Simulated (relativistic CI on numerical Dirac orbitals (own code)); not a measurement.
# Rn: one ion under different settings, part 2 of 2

Aim: see what numerical and physical settings do to the SCF, the total energy and the lowest levels of Rn.

Calculated with an in-house relativistic CI code, version 3; Dirac-Coulomb-Breit CI, KLI orbitals optimised for each configuration. Earlier steps stand in the parts before.

**6. Iteration limit 30, end of the grid 485.4, node fill 0.2**

The run's settings:

```ini
atom Rn  Z=86  charge=0  electrons=86
nucleus A=222  rms_radius_fm=5.6915
hamiltonian dirac-coulomb  breit=on  qed=on  c_scale=1
orbitals kli  potential=per-configuration
slater_scale 1
correlation none
mixing on
grid step=0.0125 r_max=485.4
scf mixing=0.4 start=green max_iterations=30 tolerance=2e-08 node_fill=0.2
configurations
  [Xe] 4f14 5d10 6s2 6p6
  [Xe] 4f14 5d10 6s2 6p5 6d
  [Xe] 4f14 5d10 6s2 6p5 7s
  [Xe] 4f14 5d10 6s2 6p5 7p
  [Xe] 4f14 5d10 6s2 6p4 6d2
end
```

From the record:

```text
status: converged
levels [i, E_cm, J2, conf, term, w_term]:
  - [0, 0, 0, "6p6", "1S", 0.9855]
  - [1, 52925.126, 4, "6p5 7s", "3P*", 0.9873]
  - [2, 54783.887, 2, "6p5 7s", "1P*", 0.6219]
  - [3, 62269.502, 2, "6p5 7p", "3S", 0.6117]
  - [4, 62878.924, 4, "6p5 7p", "3D", 0.4976]
  - [5, 63895.669, 6, "6p5 7p", "3D", 0.9987]
  - [6, 64323.126, 2, "6p5 7p", "1P", 0.6473]
  - [7, 64685.118, 4, "6p5 7p", "3P", 0.7368]
  - "... 22 more rows left out ..."
total_energy [Ha]: -23552.074367
n_levels_all: 138
overlap: 1.34102e-11
scf_iterations: [11, 15, 14, 12, 12]
orbital_energies [Ha]: {"1s": -3609.24, "2s": -655.924, "2p1/2": -631.084, "2p3/2": -530.377, "3s": -160.731, "3p1/2": -149.439, "3p3/2": -126.681, "3d3/2": -108.304, "3d5/2": -103.549, "4s": -38.4406, "4p1/2": -33.4539, "4p3/2": -27.742, "4d3/2": -19.6678, "4d5/2": -18.6051, "4f5/2": -8.08464, "4f7/2": -7.82934, "5s": -7.3901, "5p1/2": -5.59453, "5p3/2": -4.42055, "5d3/2": -1.85366, "5d5/2": -1.69674, "6s": -0.903136, "6p1/2": -0.494474, "6p3/2": -0.370407}
configurations [conf, odd, states, E_av_Ha, breit_Ha, qed_Ha]:
  - ["6p6", 0, 1, -23601.78686, 29.34, 20.39]
  - ["6p5 6d", 1, 60, -23601.43921, 29.34, 20.39]
  - ["6p5 7s", 1, 12, -23601.50427, 29.34, 20.39]
  - ["6p5 7p", 0, 36, -23601.4576, 29.34, 20.39]
  - ["6p4 6d2", 0, 675, -23600.98888, 29.34, 20.39]
scf_steps of the first configuration [iteration, E_Ha, residual, outer_eigenvalue_Ha]:
  - [1, -23585.84486, 1.92, -0.515]
  - [2, -23600.37476, 0.745, -0.3107]
  - [3, -23601.55933, 0.334, -0.3357]
  - [4, -23601.78765, 0.0437, -0.3793]
  - [5, -23601.77772, 0.0144, -0.3667]
  - [6, -23601.79276, 0.0141, -0.3733]
  - [7, -23601.78686, 6.04e-05, -0.3704]
  - [8, -23601.78686, 7.96e-06, -0.3704]
  - [9, -23601.78686, 1.86e-05, -0.3704]
  - [10, -23601.78686, 6.02e-07, -0.3704]
  - [11, -23601.78686, 9.53e-09, -0.3704]
```

Wall time 0.7 s (1 thread, shared host).

**7. Potential mixing 1.3**

The settings differ from step 6 so:

```diff
@@ -7,4 +7,4 @@
 mixing on
-grid step=0.0125 r_max=485.4
-scf mixing=0.4 start=green max_iterations=30 tolerance=2e-08 node_fill=0.2
+grid step=0.0125 r_max=323.6
+scf mixing=1.3 start=green max_iterations=95 tolerance=2e-08 node_fill=0.05
 configurations
```

From the record:

```text
status: converged
levels [i, E_cm, J2, conf, term, w_term]:
  - [0, 0, 0, "6p6", "1S", 0.9859]
  - [1, 53224.84, 4, "6p5 7s", "3P*", 0.986]
  - [2, 55126.23, 2, "6p5 7s", "1P*", 0.6184]
  - [3, 62591.53, 2, "6p5 7p", "3S", 0.6226]
  - [4, 63257.786, 4, "6p5 7p", "3D", 0.4972]
  - [5, 64215.522, 6, "6p5 7p", "3D", 0.9987]
  - [6, 64685.466, 2, "6p5 7p", "1P", 0.6445]
  - [7, 65040.115, 4, "6p5 7p", "3P", 0.7398]
  - "... 22 more rows left out ..."
total_energy [Ha]: -23552.070101
n_levels_all: 138
overlap: 1.38632e-11
scf_iterations: [12, 13, 12, 12, 12]
orbital_energies [Ha]: {"1s": -3611.04, "2s": -656.838, "2p1/2": -632.106, "2p3/2": -531.288, "3s": -161.135, "3p1/2": -149.874, "3p3/2": -127.074, "3d3/2": -108.737, "3d5/2": -103.965, "4s": -38.6036, "4p1/2": -33.6243, "4p3/2": -27.8978, "4d3/2": -19.8273, "4d5/2": -18.7594, "4f5/2": -8.22701, "4f7/2": -7.96919, "5s": -7.4484, "5p1/2": -5.64956, "5p3/2": -4.46451, "5d3/2": -1.8894, "5d5/2": -1.7304, "6s": -0.918826, "6p1/2": -0.506211, "6p3/2": -0.37918}
configurations [conf, odd, states, E_av_Ha, breit_Ha, qed_Ha]:
  - ["6p6", 0, 1, -23601.82517, 29.37, 20.39]
  - ["6p5 6d", 1, 60, -23601.47726, 29.37, 20.39]
  - ["6p5 7s", 1, 12, -23601.54261, 29.37, 20.39]
  - ["6p5 7p", 0, 36, -23601.49576, 29.37, 20.39]
  - ["6p4 6d2", 0, 675, -23601.0269, 29.37, 20.39]
scf_steps of the first configuration [iteration, E_Ha, residual, outer_eigenvalue_Ha]:
  - [1, -23585.84486, 1.84, -0.515]
  - [2, -23536.93109, 7.02, -0.1498]
  - [3, -23600.73655, 0.408, -0.7519]
  - [4, -23601.64288, 0.319, -0.472]
  - [5, -23601.80827, 0.112, -0.4361]
  - [6, -23601.82595, 0.0152, -0.3838]
  - [7, -23601.8254, 0.00153, -0.3796]
  - [8, -23601.82513, 0.000328, -0.379]
  - [9, -23601.82518, 0.000108, -0.3792]
  - [10, -23601.82517, 7.89e-06, -0.3792]
  - [11, -23601.82517, 4.24e-07, -0.3792]
  - [12, -23601.82517, 2.19e-09, -0.3792]
```

It took 0.7 s on 1 thread, shared host.

The value lies outside the usual range, yet the result is unchanged in this case.

**8. Slater scale -1**

The settings differ from step 7 so:

```diff
@@ -4,3 +4,3 @@
 orbitals kli  potential=per-configuration
-slater_scale 1
+slater_scale -1
 correlation none
@@ -8,3 +8,3 @@
 grid step=0.0125 r_max=323.6
-scf mixing=1.3 start=green max_iterations=95 tolerance=2e-08 node_fill=0.05
+scf mixing=0.4 start=green max_iterations=55 tolerance=2e-08 node_fill=0.05
 configurations
```

From the record:

```text
status: converged
levels [i, E_cm, J2, conf, term, w_term]:
  - [0, 0, 0, "6p6", "1S", 0.9723]
  - [1, 53802.61, 2, "6p5 7s", "1P*", 0.6798]
  - [2, 55773.445, 4, "6p5 7s", "3P*", 0.9872]
  - [3, 63569.121, 0, "6p5 7p", "1S", 0.6883]
  - [4, 64366.295, 2, "6p5 7p", "3P", 0.4172]
  - [5, 64518.868, 4, "6p5 7p", "3P", 0.4608]
  - [6, 65121.972, 2, "6p5 6d", "1P*", 0.7086]
  - [7, 65248.913, 4, "6p5 7p", "1D", 0.5546]
  - "... 22 more rows left out ..."
total_energy [Ha]: -23552.075385
n_levels_all: 138
overlap: 1.38654e-11
scf_iterations: [12, 15, 13, 12, 12]
orbital_energies [Ha]: {"1s": -3611.04, "2s": -656.838, "2p1/2": -632.106, "2p3/2": -531.288, "3s": -161.135, "3p1/2": -149.874, "3p3/2": -127.074, "3d3/2": -108.737, "3d5/2": -103.965, "4s": -38.6036, "4p1/2": -33.6243, "4p3/2": -27.8978, "4d3/2": -19.8273, "4d5/2": -18.7594, "4f5/2": -8.22701, "4f7/2": -7.96919, "5s": -7.4484, "5p1/2": -5.64956, "5p3/2": -4.46451, "5d3/2": -1.8894, "5d5/2": -1.7304, "6s": -0.918826, "6p1/2": -0.506211, "6p3/2": -0.37918}
configurations [conf, odd, states, E_av_Ha, breit_Ha, qed_Ha]:
  - ["6p6", 0, 1, -23601.82517, 29.37, 20.39]
  - ["6p5 6d", 1, 60, -23601.47726, 29.37, 20.39]
  - ["6p5 7s", 1, 12, -23601.54261, 29.37, 20.39]
  - ["6p5 7p", 0, 36, -23601.49576, 29.37, 20.39]
  - ["6p4 6d2", 0, 675, -23601.0269, 29.37, 20.39]
scf_steps of the first configuration [iteration, E_Ha, residual, outer_eigenvalue_Ha]:
  - [1, -23585.84486, 1.84, -0.515]
  - [2, -23600.20273, 0.729, -0.3185]
  - [3, -23601.55936, 0.326, -0.3434]
  - [4, -23601.82205, 0.0414, -0.3879]
  - [5, -23601.82204, 0.0138, -0.3755]
  - [6, -23601.82652, 0.0141, -0.3822]
  - [7, -23601.82514, 0.000147, -0.3791]
  - [8, -23601.82517, 6.25e-06, -0.3792]
  - [9, -23601.82517, 1.42e-05, -0.3792]
  - [10, -23601.82517, 3.23e-07, -0.3792]
  - [11, -23601.82517, 2.38e-08, -0.3792]
  - [12, -23601.82517, 4.06e-09, -0.3792]
```

Wall time 0.7 s (1 thread, shared host).

A bad setting: its result is shown only for the comparison.

**9. The runs side by side**

What follows sums up all 2 parts.

| setting | total energy less usual (Ha) | largest shift of a level among the lowest eight of both runs, same label and place (cm⁻¹) | SCF iterations | time | lowest level | kind of change |
| --- | --- | --- | --- | --- | --- | --- |
| usual | 0 | 0 | 64 | 0.7 s | 6p6 1S0 | - |
| iteration limit 30, potential mixing 0.05 | 0 | 0 | 104 | 0.92 s | 6p6 1S0 | numerical |
| Slater scale 0.6, nuclear radius 5.1223, QED terms off | -21.8 | 2130 | 64 | 0.67 s | 6p6 1S0 | unphysical constant |
| Slater scale 0.6 | 0.00796 | 2070 | 64 | 0.7 s | 6p6 1S0 | model term |
| iteration limit 30, end of the grid 485.4, node fill 0.2 | -0.00427 | 379 | 64 | 0.7 s | 6p6 1S0 | numerical |
| potential mixing 1.3 | 0 | 0 | 61 | 0.7 s | 6p6 1S0 | extreme, harmless here |
| Slater scale -1 | -0.00528 | 2550 | 64 | 0.7 s | 6p6 1S0 | unsound |

**10. Summary of results**

| quantity | value |
| --- | --- |
| lowest level, usual settings | 6p6 1S0 |
| total energy | -23552.0701 Ha |
| first excitation | 53225 cm⁻¹ |

What this shows: Among the runs whose levels can be followed, they move most under «Slater scale -1» (unsound), by up to 2550 cm⁻¹. No visible change in the result comes from «iteration limit 30, potential mixing 0.05» or «potential mixing 1.3». «Iteration limit 30, potential mixing 0.05» costs 104 SCF iterations against 64. Only the listed configurations are in the model. In a near-neutral ion this small CI can misplace whole configurations by 10,000 cm⁻¹ or more, above all where the count of f electrons changes.
